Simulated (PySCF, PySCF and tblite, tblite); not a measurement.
# C7H12Se: conformers and averaged spectra, part 2 of 2

PySCF and tblite. Atoms count from 0. Earlier steps stand in the parts before.

## 6. Shieldings, conformer 1: OLYP/def2-SVP

Job settings and geometry (Å):

```
{"job": {"xc": "OLYP", "basis": "def2-SVP", "kind": "nmr", "pop": false}, "charge": 0, "multiplicity": 1}
Se     0.756538     2.232997    -1.345691
C      1.218652     0.723375    -0.097258
C      1.066816    -0.636741    -0.818901
C     -0.394866    -1.128748    -1.079535
C     -1.218906    -0.298961    -0.140473
C     -2.027624    -0.470460     1.106398
C     -0.547082    -0.260562     1.219221
C      0.409791     0.893518     1.229829
H      1.916648     2.064629    -2.191524
H      2.284139     0.876559     0.097144
H      1.584022    -1.375520    -0.201750
H      1.609938    -0.576489    -1.764850
H     -0.676407    -0.952923    -2.118336
H     -0.463715    -2.197860    -0.877556
H     -1.370013     0.697737    -0.553151
H     -2.722717     0.328203     1.319821
H     -2.375040    -1.445329     1.416313
H     -0.040747    -1.186691     1.477198
H     -0.105104     1.857917     1.236961
H      1.090531     0.866027     2.083102
```

Output:

```text
coarse grid: 73256 points
cycle   1  E = -2675.4325053756  dE = -1.460e-01  |g| = 4.948e-01  |ddm| = 5.079e+00
cycle   2  E = -2675.3185664488  dE =  1.139e-01  |g| = 8.260e-01  |ddm| = 2.291e+00
cycle   3  E = -2675.5079235299  dE = -1.894e-01  |g| = 1.134e-01  |ddm| = 1.516e+00
cycle   4  E = -2675.5107971357  dE = -2.874e-03  |g| = 5.250e-02  |ddm| = 2.353e-01
cycle   5  E = -2675.5114550560  dE = -6.579e-04  |g| = 1.225e-02  |ddm| = 7.343e-02
cycle   6  E = -2675.5114903682  dE = -3.531e-05  |g| = 4.904e-03  |ddm| = 2.324e-02
cycle   7  E = -2675.5114961356  dE = -5.767e-06  |g| = 1.100e-03  |ddm| = 7.141e-03
final grid: 156000 points
cycle   8  E = -2675.5114503200  dE =  2.237e-07  |g| = 1.840e-03  |ddm| = 1.124e-02
cycle   9  E = -2675.5114484277  dE =  1.892e-06  |g| = 3.246e-03  |ddm| = 6.804e-03
cycle  10  E = -2675.5114511879  dE = -2.760e-06  |g| = 3.109e-04  |ddm| = 4.348e-03
cycle  11  E = -2675.5114512139  dE = -2.602e-08  |g| = 5.575e-05  |ddm| = 4.817e-04
cycle  12  E = -2675.5114512147  dE = -7.662e-10  |g| = 1.489e-05  |ddm| = 9.804e-05
converged SCF energy = -2675.5114512147

GIAO shielding tensors (ppm)
atom      isotropic    diamagn.    paramagn.     s11        s22        s33       span
  0 Se    1694.974    2999.437   -1304.462   1192.571   1565.227   2327.126   1134.555
  1 C      146.483     249.081    -102.598    124.936    154.407    160.106     35.169
  2 C      155.798     249.908     -94.109    139.485    159.680    168.229     28.744
  3 C      166.539     247.986     -81.448    155.314    167.798    176.503     21.189
  4 C      177.293     256.942     -79.650    142.143    165.941    223.794     81.651
  5 C      166.411     254.964     -88.553    152.839    171.474    174.921     22.082
  6 C      176.403     257.918     -81.515    135.925    168.024    225.262     89.337
  7 C      156.128     248.733     -92.604    144.652    156.933    166.800     22.149
  8 H       29.766      31.555      -1.789     20.599     26.602     42.095     21.496
  9 H       28.301      31.740      -3.439     22.906     27.651     34.347     11.440
 10 H       29.783      32.998      -3.216     25.086     27.439     36.823     11.737
 11 H       30.219      31.863      -1.645     25.524     29.394     35.739     10.215
 12 H       29.215      29.528      -0.313     25.144     26.601     35.900     10.756
 13 H       30.465      30.955      -0.489     25.731     28.286     37.379     11.648
 14 H       31.242      36.303      -5.061     24.275     30.322     39.129     14.855
 15 H       30.550      31.218      -0.669     25.010     27.956     38.683     13.673
 16 H       30.578      30.703      -0.125     25.303     27.431     38.999     13.697
 17 H       32.133      36.564      -4.431     26.374     30.266     39.760     13.386
 18 H       30.377      31.939      -1.562     24.404     31.707     35.019     10.616
 19 H       29.077      29.380      -0.304     23.262     27.495     36.473     13.210
```

Run time: 46 s. Hardware: 1 thread of Arm Neoverse V1, shared host; peak memory 0.96 GiB.

Key values: HOMO -4.84 eV, LUMO -0.42 eV; dipole 1.50 D.

## 7. Shieldings, conformer 2: OLYP/def2-SVP

Job settings and geometry (Å):

```
{"job": {"xc": "OLYP", "basis": "def2-SVP", "kind": "nmr", "pop": false}, "charge": 0, "multiplicity": 1}
Se     2.721081    -0.594051    -0.728498
C      0.836409    -0.173121    -1.261589
C      0.447945     1.260929    -0.819607
C      0.002727     1.453875     0.666852
C     -0.323998     0.064035     1.127474
C     -1.523276    -0.752491     1.496685
C     -1.122921    -0.652423     0.055163
C     -0.157287    -1.321115    -0.874949
H      2.546210    -0.388386     0.691763
H      0.946126    -0.144698    -2.351483
H     -0.373669     1.570578    -1.469606
H      1.292423     1.916006    -1.041817
H      0.810516     1.890579     1.256236
H     -0.853226     2.127672     0.705829
H      0.586776    -0.473856     1.385963
H     -1.316964    -1.641624     2.074225
H     -2.463625    -0.281535     1.742774
H     -1.798098     0.001103    -0.490045
H      0.376716    -2.141775    -0.394072
H     -0.639012    -1.709024    -1.774334
```

Output:

```text
coarse grid: 73256 points
cycle   1  E = -2675.4322827159  dE = -1.483e-01  |g| = 4.919e-01  |ddm| = 5.064e+00
cycle   2  E = -2675.3306159472  dE =  1.017e-01  |g| = 7.975e-01  |ddm| = 2.196e+00
cycle   3  E = -2675.5066845219  dE = -1.761e-01  |g| = 1.153e-01  |ddm| = 1.419e+00
cycle   4  E = -2675.5097583912  dE = -3.074e-03  |g| = 5.173e-02  |ddm| = 2.351e-01
cycle   5  E = -2675.5103831790  dE = -6.248e-04  |g| = 1.146e-02  |ddm| = 6.890e-02
cycle   6  E = -2675.5104118533  dE = -2.867e-05  |g| = 5.309e-03  |ddm| = 2.305e-02
cycle   7  E = -2675.5104191952  dE = -7.342e-06  |g| = 7.728e-04  |ddm| = 8.057e-03
final grid: 156000 points
cycle   8  E = -2675.5104452912  dE =  1.008e-07  |g| = 1.399e-03  |ddm| = 8.888e-03
cycle   9  E = -2675.5104439368  dE =  1.354e-06  |g| = 2.614e-03  |ddm| = 6.214e-03
cycle  10  E = -2675.5104458367  dE = -1.900e-06  |g| = 2.473e-04  |ddm| = 3.858e-03
cycle  11  E = -2675.5104458520  dE = -1.529e-08  |g| = 4.880e-05  |ddm| = 3.708e-04
cycle  12  E = -2675.5104458527  dE = -6.366e-10  |g| = 1.251e-05  |ddm| = 9.225e-05
converged SCF energy = -2675.5104458527

GIAO shielding tensors (ppm)
atom      isotropic    diamagn.    paramagn.     s11        s22        s33       span
  0 Se    1544.270    2998.383   -1454.112    884.753   1579.617   2168.441   1283.688
  1 C      144.530     248.645    -104.115    126.358    147.564    159.669     33.312
  2 C      155.985     249.125     -93.140    136.802    161.835    169.319     32.517
  3 C      166.398     248.279     -81.881    154.460    167.804    176.929     22.470
  4 C      178.888     257.949     -79.061    144.073    165.532    227.058     82.985
  5 C      167.644     255.143     -87.499    153.207    173.353    176.373     23.165
  6 C      175.591     258.057     -82.465    134.950    168.340    223.484     88.535
  7 C      150.379     249.116     -98.737    128.319    154.614    168.203     39.884
  8 H       29.332      32.714      -3.382     20.373     30.476     37.146     16.773
  9 H       29.032      31.034      -2.001     24.995     27.196     34.906      9.911
 10 H       29.584      32.597      -3.013     24.688     27.530     36.535     11.847
 11 H       29.704      30.719      -1.015     25.042     29.051     35.017      9.975
 12 H       29.387      30.236      -0.850     25.448     26.821     35.891     10.443
 13 H       30.434      31.073      -0.639     25.655     28.291     37.357     11.702
 14 H       31.348      38.024      -6.676     24.566     30.029     39.448     14.882
 15 H       30.571      31.583      -1.012     25.058     27.915     38.741     13.683
 16 H       30.662      31.060      -0.398     25.379     27.610     38.996     13.618
 17 H       32.093      36.768      -4.675     26.383     30.312     39.584     13.201
 18 H       29.719      32.482      -2.763     24.031     31.530     33.597      9.565
 19 H       28.820      29.547      -0.726     23.890     27.227     35.344     11.454
```

Run time: 45 s. Hardware: 1 thread of Arm Neoverse V1, shared host; peak memory 0.96 GiB.

In short: HOMO -4.86 eV, LUMO -0.27 eV; dipole 1.51 D.

## 8. Averages: properties at OLYP/def2-SVP

Job settings and geometry (Å):

```
{"job": {"study": "conf", "smiles": "[SeH][C@@H]1CC[C@H]2C[C@@H]2C1", "search": {"seed": 7769, "n_embed": 90, "ff_keep": 18, "window": 2.0, "nmax": 6, "temps": [150, 250, 298.15, 320, 600], "t_ref": 298.15, "order": 0.002, "w0": 50.0}, "level": {"nmr": {"xc": "OLYP", "basis": "def2-SVP"}, "change": "OLYP/def2-SVP", "top": 4}, "kind": "conf"}, "charge": 0, "multiplicity": 1}
Se     0.756538     2.232997    -1.345691
C      1.218652     0.723375    -0.097258
C      1.066816    -0.636741    -0.818901
C     -0.394866    -1.128748    -1.079535
C     -1.218906    -0.298961    -0.140473
C     -2.027624    -0.470460     1.106398
C     -0.547082    -0.260562     1.219221
C      0.409791     0.893518     1.229829
H      1.916648     2.064629    -2.191524
H      2.284139     0.876559     0.097144
H      1.584022    -1.375520    -0.201750
H      1.609938    -0.576489    -1.764850
H     -0.676407    -0.952923    -2.118336
H     -0.463715    -2.197860    -0.877556
H     -1.370013     0.697737    -0.553151
H     -2.722717     0.328203     1.319821
H     -2.375040    -1.445329     1.416313
H     -0.040747    -1.186691     1.477198
H     -0.105104     1.857917     1.236961
H      1.090531     0.866027     2.083102
```

Output:

```text
conformer  sym    E(xTB)   E(DFT)   G(298.15 K)  weight  dipole/D
    1     C1      0.000    0.000    0.000   0.8035    1.501
    2     C1      0.014    0.655    0.834   0.1965    1.510

mean shielding (ppm) by class
class atoms           150 K      250 K   298.15 K      320 K      600 K
  0 Se 0           1685.502   1670.932   1665.355   1663.151   1646.338
  1 C  1             146.36    146.172    146.099    146.071    145.853
  2 C  2             155.81    155.828    155.835    155.838    155.859
  3 C  3             166.53    166.516    166.511    166.509    166.493
  4 C  4            177.393    177.547    177.606     177.63    177.808
  5 C  5            166.489    166.608    166.654    166.672    166.809
  6 C  6            176.352    176.274    176.244    176.232    176.141
  7 C  7            155.767    155.211    154.998    154.914    154.273
  8 H  8             29.738     29.696      29.68     29.674     29.626
  9 H  9             28.347     28.418     28.445     28.456     28.537
 10 H  10             29.77     29.751     29.744     29.741     29.719
 11 H  11            30.186     30.136     30.117      30.11     30.052
 12 H  12            29.226     29.243     29.249     29.251     29.271
 13 H  13            30.463      30.46     30.459     30.459     30.455
 14 H  14            31.249     31.259     31.263     31.264     31.276
 15 H  15            30.551     30.553     30.554     30.554     30.557
 16 H  16            30.583     30.591     30.594     30.595     30.605
 17 H  17            32.131     32.127     32.125     32.125      32.12
 18 H  18            30.336     30.272     30.248     30.238     30.165
 19 H  19            29.061     29.036     29.026     29.023     28.994
```

It took 91 s on 1 thread of Arm Neoverse V1, shared host. This counts the runs that the step sums up.

Against the first level, at 298 K (shieldings, ppm; largest changes first):

```csv
atoms,CAM-B3LYP/pcSseg-1 in benzene,OLYP/def2-SVP,change
Se0,1625,1665,+40
C7,146.2,155.0,+8.8
C5,157.8,166.7,+8.8
C2,147.9,155.8,+7.9
C4,170.9,177.6,+6.7
C3,160.1,166.5,+6.4
C6,169.9,176.2,+6.3
C1,140.2,146.1,+5.9
H8,29.26,29.68,+0.42
H16,30.29,30.59,+0.30
```

Weights: from CAM-B3LYP/pcSseg-1 in benzene energies 1: 78 %, 2: 22 %; from OLYP/def2-SVP energies 1: 80 %, 2: 20 % (with a dispersion term where the level has one and the same thermal terms, so they don't follow from the SCF energies alone). Times: 2.2 min and 91 s.

## 9. Summary of results

The summary covers parts 1 to 2.

```
                                           quantity                                                                        value
                                         conformers                          2; the first in weight is no. 1 (C1), 78 % at 298 K
                            root-mean-square dipole                                                                       1.89 D
averaged 13C shifts (CAM-B3LYP/pcSseg-1 in benzene)                                 45.3, 39.3, 37.6, 27.6, 25.4, 15.5, 14.6 ppm
 averaged 1H shifts (CAM-B3LYP/pcSseg-1 in benzene)  3.44, 2.88, 2.59, 2.51, 2.09, 1.79, 1.55, 1.52, 1.49, 1.48, 0.30, -0.37 ppm
```

Conformer 1 leads with 78 % at 298 K, and its share goes from 92 % at 150 K to 66 % at 600 K. Among conformers over 5 %, C7 differs by 6.7 ppm, while the average moves by 1.7 ppm from 150 to 600 K. Protons on O, N, S or Se exchange and bind to solvent, so their values hold for the lone molecule only. Spin-orbit coupling is left out, which matters at and beside the heavy atoms. Between CAM-B3LYP/pcSseg-1 in benzene and OLYP/def2-SVP, Se0 changes most, by 40 ppm of raw shielding; the energies behind both averages, dispersion terms included where typed, rank the same conformer first.
